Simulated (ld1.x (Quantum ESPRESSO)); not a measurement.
# Pseudopotential generation for Au: PAW, PBE, part 2 of 2

Aim: build the potential from the settings below, then test how well it stands in for the atom: other configurations, scattering, ghost states and the plane-wave cutoff that it needs.

ld1.x (Quantum ESPRESSO) 7.5; PBE, scalar-relativistic. Earlier steps stand in the parts before.

## Step 3: Transferability test

The input, Au.test.in:

```
 &input
   title='Au', zed=79., rel=1, dft='PBE', iswitch=2,
   config='[Xe] 4f14 5d9 5f-2 6s0 6p0'
 /
 &test
   file_pseudo='Au.UPF', nconf=8,
   configts(1)='5s2 5p6 5d9 6s0 6p0',
   configts(2)='5s2 5p6 5d10 6s1 6p0',
   configts(3)='5s2 5p6 5d10 6s0 6p0',
   configts(4)='5s2 5p6 5d8 6s0 6p0',
   configts(5)='5s2 5p6 5d9 6s1 6p1',
   configts(6)='5s2 5p6 5d10 6s0.5 6p0',
   configts(7)='5s1 5p6 5d10 6s1 6p0',
   configts(8)='5s2 5p6 5d9 6s2 6p0'
 /
```

Command:

```console
ld1.x < Au.test.in > Au.test.out
```

Au.test.out, the pseudopotential blocks, each with the warnings that came before it:

```text
     ---------------------- Testing the pseudopotential ----------------------

     Au
     scalar relativistic calculation

     atomic number is 79.00   valence charge is 19.00
     dft =SLA  PW   PBX  PBC   lsd =0 sic =0 latt =0  beta=0.20 tr2=1.0E-14
     mesh =1279 r(mesh) = 100.03820 xmin = -7.00 dx = 0.01250

     n l     nl             e AE (Ry)        e PS (Ry)    De AE-PS (Ry)
     1 0     5S   1( 2.00)       -9.55530       -9.55530        0.00000
     2 1     5P   1( 6.00)       -5.97514       -5.97514       -0.00000
     3 2     5D   1( 9.00)       -2.00902       -2.00902        0.00000
     2 0     6S   1( 0.00)       -1.67262       -1.67263        0.00001
     3 1     6P   1( 0.00)       -1.07406       -1.07406        0.00000

     eps = 5.5E-16  iter =  4

     Etot =  -38021.500442 Ry,  -19010.750221 Ha, -517308.867094 eV
     Etotps =  -960.187566 Ry,    -480.093783 Ha,  -13064.017360 eV

     Ekin =     457.851994 Ry,     228.925997 Ha,    6229.393723 eV
     Encl =    -900.448401 Ry,    -450.224200 Ha,  -12251.224612 eV
     Ehrt =     205.687535 Ry,     102.843767 Ha,    2798.521477 eV
     Ecxc =    -723.278694 Ry,    -361.639347 Ha,   -9840.707947 eV
     (Ecc =      -4.306225 Ry,      -2.153113 Ha,     -58.589176 eV)

     ---------------------- End of pseudopotential test ----------------------

     ---------------------- Testing the pseudopotential ----------------------

     Au
     scalar relativistic calculation

     atomic number is 79.00   valence charge is 19.00
     dft =SLA  PW   PBX  PBC   lsd =0 sic =0 latt =0  beta=0.20 tr2=1.0E-14
     mesh =1279 r(mesh) = 100.03820 xmin = -7.00 dx = 0.01250

     n l     nl             e AE (Ry)        e PS (Ry)    De AE-PS (Ry)
     1 0     5S   1( 2.00)       -7.96492       -7.96579        0.00087
     2 1     5P   1( 6.00)       -4.39388       -4.39457        0.00069
     3 2     5D   1(10.00)       -0.50544       -0.50560        0.00016
     2 0     6S   1( 1.00)       -0.42349       -0.42359        0.00010
     3 1     6P   1( 0.00)       -0.05661       -0.05650       -0.00010

     eps = 5.0E-15  iter = 19

     Etot =  -38023.750736 Ry,  -19011.875368 Ha, -517339.483893 eV
     Etotps =  -962.438563 Ry,    -481.219282 Ha,  -13094.643744 eV
     dEtot_ae =      -2.250293 Ry
     dEtot_ps =      -2.250998 Ry,   Delta E=       0.000705 Ry

     Ekin =     460.030719 Ry,     230.015359 Ha,    6259.036784 eV
     Encl =    -931.497836 Ry,    -465.748918 Ha,  -12673.673703 eV
     Ehrt =     233.603265 Ry,     116.801632 Ha,    3178.334334 eV
     Ecxc =    -724.574711 Ry,    -362.287355 Ha,   -9858.341159 eV
     (Ecc =      -4.306225 Ry,      -2.153113 Ha,     -58.589176 eV)

     ---------------------- End of pseudopotential test ----------------------

     ---------------------- Testing the pseudopotential ----------------------

     Au
     scalar relativistic calculation

     atomic number is 79.00   valence charge is 19.00
     dft =SLA  PW   PBX  PBC   lsd =0 sic =0 latt =0  beta=0.20 tr2=1.0E-14
     mesh =1279 r(mesh) = 100.03820 xmin = -7.00 dx = 0.01250

     n l     nl             e AE (Ry)        e PS (Ry)    De AE-PS (Ry)
     1 0     5S   1( 2.00)       -8.59035       -8.59048        0.00013
     2 1     5P   1( 6.00)       -5.02315       -5.02343        0.00028
     3 2     5D   1(10.00)       -1.12658       -1.12673        0.00014
     2 0     6S   1( 0.00)       -0.97100       -0.97114        0.00014
     3 1     6P   1( 0.00)       -0.49333       -0.49321       -0.00012

     eps = 8.9E-15  iter = 12

     Etot =  -38023.059216 Ry,  -19011.529608 Ha, -517330.075284 eV
     Etotps =  -961.746657 Ry,    -480.873329 Ha,  -13085.229881 eV
     dEtot_ae =      -1.558773 Ry
     dEtot_ps =      -1.559092 Ry,   Delta E=       0.000318 Ry

     Ekin =     459.423758 Ry,     229.711879 Ha,    6250.778669 eV
     Encl =    -918.968942 Ry,    -459.484471 Ha,  -12503.209419 eV
     Ehrt =     221.981970 Ry,     110.990985 Ha,    3020.218565 eV
     Ecxc =    -724.183443 Ry,    -362.091722 Ha,   -9853.017696 eV
     (Ecc =      -4.306225 Ry,      -2.153113 Ha,     -58.589176 eV)

     ---------------------- End of pseudopotential test ----------------------

     Warning: n=1, l=0 expected 0 nodes, found 1
     ---------------------- Testing the pseudopotential ----------------------

     Au
     scalar relativistic calculation

     atomic number is 79.00   valence charge is 19.00
     dft =SLA  PW   PBX  PBC   lsd =0 sic =0 latt =0  beta=0.20 tr2=1.0E-14
     mesh =1279 r(mesh) = 100.03820 xmin = -7.00 dx = 0.01250

     n l     nl             e AE (Ry)        e PS (Ry)    De AE-PS (Ry)
     1 0     5S   1( 2.00)      -10.63193      -10.63160       -0.00034
     2 1     5P   1( 6.00)       -7.03233       -7.03160       -0.00073
     3 2     5D   1( 8.00)       -2.98610       -2.98556       -0.00054
     2 0     6S   1( 0.00)       -2.44533       -2.44532       -0.00001
     3 1     6P   1( 0.00)       -1.73688       -1.73892        0.00204

     eps = 5.4E-15  iter = 18

     Etot =  -38019.010518 Ry,  -19009.505259 Ha, -517274.989951 eV
     Etotps =  -957.697300 Ry,    -478.848650 Ha,  -13030.135562 eV
     dEtot_ae =       2.489924 Ry
     dEtot_ps =       2.490266 Ry,   Delta E=      -0.000342 Ry

     Ekin =     454.915111 Ry,     227.457556 Ha,    6189.435404 eV
     Encl =    -878.987288 Ry,    -439.493644 Ha,  -11959.231305 eV
     Ehrt =     188.579293 Ry,      94.289646 Ha,    2565.751987 eV
     Ecxc =    -722.204415 Ry,    -361.102208 Ha,   -9826.091648 eV
     (Ecc =      -4.306225 Ry,      -2.153113 Ha,     -58.589176 eV)

     ---------------------- End of pseudopotential test ----------------------

     ---------------------- Testing the pseudopotential ----------------------

     Au
     scalar relativistic calculation

     atomic number is 79.00   valence charge is 19.00
     dft =SLA  PW   PBX  PBC   lsd =0 sic =0 latt =0  beta=0.20 tr2=1.0E-14
     mesh =1279 r(mesh) = 100.03820 xmin = -7.00 dx = 0.01250

     n l     nl             e AE (Ry)        e PS (Ry)    De AE-PS (Ry)
     1 0     5S   1( 2.00)       -8.33706       -8.33659       -0.00047
     2 1     5P   1( 6.00)       -4.75440       -4.75390       -0.00050
     3 2     5D   1( 9.00)       -0.80785       -0.80758       -0.00026
     2 0     6S   1( 1.00)       -0.59863       -0.59854       -0.00009
     3 1     6P   1( 1.00)       -0.15364       -0.15370        0.00007

     eps = 5.8E-15  iter = 15

     Etot =  -38023.199732 Ry,  -19011.599866 Ha, -517331.987110 eV
     Etotps =  -961.887540 Ry,    -480.943770 Ha,  -13087.146687 eV
     dEtot_ae =      -1.699290 Ry
     dEtot_ps =      -1.699974 Ry,   Delta E=       0.000684 Ry

     Ekin =     459.822237 Ry,     229.911118 Ha,    6256.200243 eV
     Encl =    -925.089084 Ry,    -462.544542 Ha,  -12586.478192 eV
     Ehrt =     227.442087 Ry,     113.721043 Ha,    3094.507233 eV
     Ecxc =    -724.062779 Ry,    -362.031389 Ha,   -9851.375971 eV
     (Ecc =      -4.306225 Ry,      -2.153113 Ha,     -58.589176 eV)

     ---------------------- End of pseudopotential test ----------------------

     ---------------------- Testing the pseudopotential ----------------------

     Au
     scalar relativistic calculation

     atomic number is 79.00   valence charge is 19.00
     dft =SLA  PW   PBX  PBC   lsd =0 sic =0 latt =0  beta=0.20 tr2=1.0E-14
     mesh =1279 r(mesh) = 100.03820 xmin = -7.00 dx = 0.01250

     n l     nl             e AE (Ry)        e PS (Ry)    De AE-PS (Ry)
     1 0     5S   1( 2.00)       -8.26610       -8.26663        0.00054
     2 1     5P   1( 6.00)       -4.69707       -4.69758        0.00051
     3 2     5D   1(10.00)       -0.80563       -0.80580        0.00017
     2 0     6S   1( 0.50)       -0.68907       -0.68920        0.00013
     3 1     6P   1( 0.00)       -0.26240       -0.26228       -0.00012

     eps = 8.3E-15  iter = 21

     Etot =  -38023.473458 Ry,  -19011.736729 Ha, -517335.711335 eV
     Etotps =  -962.161128 Ry,    -481.080564 Ha,  -13090.869042 eV
     dEtot_ae =      -1.973015 Ry
     dEtot_ps =      -1.973562 Ry,   Delta E=       0.000547 Ry

     Ekin =     459.803563 Ry,     229.901782 Ha,    6255.946177 eV
     Encl =    -925.503245 Ry,    -462.751623 Ha,  -12592.113142 eV
     Ehrt =     227.925062 Ry,     113.962531 Ha,    3101.078445 eV
     Ecxc =    -724.386507 Ry,    -362.193254 Ha,   -9855.780522 eV
     (Ecc =      -4.306225 Ry,      -2.153113 Ha,     -58.589176 eV)

     ---------------------- End of pseudopotential test ----------------------
```

2 tests gave no usable energy difference (5s1 5p6 5d10 6s1 6p0; 5s2 5p6 5d9 6s2 6p0); the test run stopped with "negative rho".

Energies count from the reference configuration 5s2 5p6 5d9 6s0 6p0; the error is all-electron less pseudo. A star marks tests that logged a warning.

```tsv
valence configuration	charge	ΔE all-electron (eV)	error AE − PS (meV)
5s2 5p6 5d10 6s1 6p0	0	-30.617	+9.6
5s2 5p6 5d10 6s0 6p0	+1	-21.208	+4.3
5s2 5p6 5d8 6s0 6p0 *	+3	33.877	-4.7
5s2 5p6 5d9 6s1 6p1	0	-23.120	+9.3
5s2 5p6 5d10 6s0.5 6p0	+0.5	-26.844	+7.4
```

## Step 4: Scattering by logarithmic derivatives

Taken from the files of the generation run. The phase is arctan(r·u′/u) with u = r·R, unwrapped, with energies in Ry. A pole is an energy at which the radial function vanishes at the test radius. The pseudo phase is shifted by a multiple of π to meet the all-electron one at the reference energy. Levels narrower than the energy grid can be missing from the poles. The last column is the largest difference on the grid between −1 and +1 Ry.

| channel | radius (bohr) | reference (Ry) | poles AE | poles PS | window around the reference with phases within 0.05 rad (Ry) | largest difference near zero (rad) |
| --- | --- | --- | --- | --- | --- | --- |
| s | 2.31 | -1.67 | -9.53, 1.38 | -9.53, 1.38 | the whole range | 0.000 |
| p | 2.31 | -1.07 | -5.88, 3.59 | -5.88, 3.48 | the whole range | 0.003 |
| d | 2.31 | -2.01 | -1.45 | -1.45 | the whole range | 0.001 |
| f | 2.31 | 0.35 | -7.54, 3.13 | 3.14 | above -7.5 | 0.000 |

Phases (rad) along the scan:

| E (Ry) | p AE | p PS | d AE | d PS |
| --- | --- | --- | --- | --- |
| -12.00 | 1.431 | 1.431 | 1.438 | 1.438 |
| -11.52 | 1.427 | 1.427 | 1.434 | 1.434 |
| -11.04 | 1.423 | 1.423 | 1.431 | 1.431 |
| -10.56 | 1.419 | 1.419 | 1.427 | 1.427 |
| -10.08 | 1.414 | 1.414 | 1.423 | 1.423 |
| -9.60 | 1.408 | 1.408 | 1.419 | 1.419 |
| -9.12 | 1.402 | 1.402 | 1.414 | 1.414 |
| -8.64 | 1.394 | 1.394 | 1.409 | 1.409 |
| -8.16 | 1.385 | 1.385 | 1.403 | 1.403 |
| -7.68 | 1.374 | 1.373 | 1.396 | 1.396 |
| -7.20 | 1.357 | 1.357 | 1.389 | 1.389 |
| -6.72 | 1.325 | 1.325 | 1.380 | 1.380 |
| -6.24 | 1.174 | 1.173 | 1.370 | 1.370 |
| -5.76 | -1.660 | -1.660 | 1.357 | 1.357 |
| -5.28 | -1.748 | -1.748 | 1.342 | 1.342 |
| -4.80 | -1.782 | -1.782 | 1.323 | 1.323 |
| -4.32 | -1.808 | -1.809 | 1.297 | 1.297 |
| -3.84 | -1.837 | -1.837 | 1.258 | 1.258 |
| -3.36 | -1.871 | -1.871 | 1.192 | 1.192 |
| -2.88 | -1.914 | -1.915 | 1.041 | 1.041 |
| -2.40 | -1.976 | -1.976 | 0.336 | 0.335 |
| -1.92 | -2.069 | -2.069 | -1.270 | -1.270 |
| -1.44 | -2.230 | -2.230 | -1.575 | -1.575 |
| -0.96 | -2.546 | -2.546 | -1.686 | -1.686 |
| -0.48 | -3.170 | -3.171 | -1.759 | -1.759 |
| 0.00 | -3.855 | -3.857 | -1.826 | -1.826 |
| 0.48 | -4.226 | -4.229 | -1.905 | -1.905 |
| 0.96 | -4.411 | -4.414 | -2.016 | -2.017 |
| 1.44 | -4.516 | -4.519 | -2.206 | -2.208 |
| 1.92 | -4.584 | -4.587 | -2.592 | -2.600 |
| 2.40 | -4.632 | -4.636 | -3.318 | -3.335 |
| 2.88 | -4.669 | -4.674 | -3.954 | -3.967 |
| 3.36 | -4.699 | -4.705 | -4.262 | -4.271 |
| 3.84 | -4.726 | -4.733 | -4.417 | -4.423 |
| 4.32 | -4.750 | -4.759 | -4.508 | -4.513 |
| 4.80 | -4.772 | -4.785 | -4.568 | -4.573 |

## Step 5: Cutoff and ghost test in a Bessel basis

A separate test, outside the generator: the pseudo-atom's Hamiltonian at the reference potential is diagonalised in spherical Bessel functions j_l(qr) that vanish at 20 bohr, with q² up to the cutoff.

All-electron valence levels (Ry): 5s -9.5553, 6s -1.6726, 5p -5.9751, 6p -1.0741, 5d -2.0090. The lowest levels of each channel (Ry) by cutoff; the last column sums, over occupied levels, occupation times the distance from the level at 400 Ry. A positive value at high cutoff is not a bound level.

| cutoff (Ry) | s #1 | s #2 | p #1 | p #2 | d #1 | f #1 | Σ f·Δε (mRy) |
| --- | --- | --- | --- | --- | --- | --- | --- |
| 8 | -9.0966 | -1.4385 | -5.5901 | -0.8767 | -1.6324 | -0.2950 | 6617.4 |
| 15 | -9.5038 | -1.5646 | -5.9503 | -0.9509 | -1.9585 | -0.2973 | 706.6 |
| 25 | -9.5540 | -1.6401 | -5.9744 | -1.0159 | -2.0081 | -0.2981 | 16.1 |
| 35 | -9.5546 | -1.6697 | -5.9749 | -1.0710 | -2.0087 | -0.2983 | 6.4 |
| 50 | -9.5552 | -1.6724 | -5.9751 | -1.0732 | -2.0090 | -0.2983 | 1.1 |
| 55 | -9.5552 | -1.6724 | -5.9751 | -1.0737 | -2.0090 | -0.2983 | 0.9 |
| 70 | -9.5553 | -1.6727 | -5.9752 | -1.0740 | -2.0091 | -0.2984 | 0.2 |
| 400 | -9.5553 | -1.6727 | -5.9752 | -1.0741 | -2.0091 | -0.2984 | 0.0 |

The sum stays within 10 mRy from 35 Ry and within 1 mRy from 55 Ry. The sum leaves out empty levels, which can need more. Ghost test: no level below the all-electron spectrum of its channel (s, p, d, f tested).

## Step 6: Outcome

What follows sums up all 2 parts.

| quantity | value |
| --- | --- |
| cutoffs for 10 and 1 mRy, occupied levels | 35 Ry and 55 Ry |
| bound ghosts | none found |
| largest test error (AE − PS) | +9.6 meV, for 5s2 5p6 5d10 6s1 6p0 (2 tests unsolved) |
| largest phase difference near zero energy, channels read | 0.003 rad |
| lowest eigenvalue of the overlap (Bessel basis) | 0.081 (p) |

In words: By total energies transferability is good where solved: the largest error is 9.6 meV on 30.6 eV, for 5s2 5p6 5d10 6s1 6p0. The test run broke off, so later configurations gave nothing; the verdict rests on few tests. It counts as soft on the atom at that tolerance, with 35 Ry needed at the looser tolerance. The slowest occupied level is 5s: taken alone it needs 35 Ry to come within 1 mRy, against 25 Ry for 5p. The Bessel-basis test finds no level below the valence levels. Near zero energy the phases of the channels with partial waves agree within 0.003 rad. All of this concerns the isolated atom, not yet a solid.

Cost: the run behind this took 2.6 s (wall time) on one thread of Arm Neoverse V1. The machine was shared, so the time is rough.
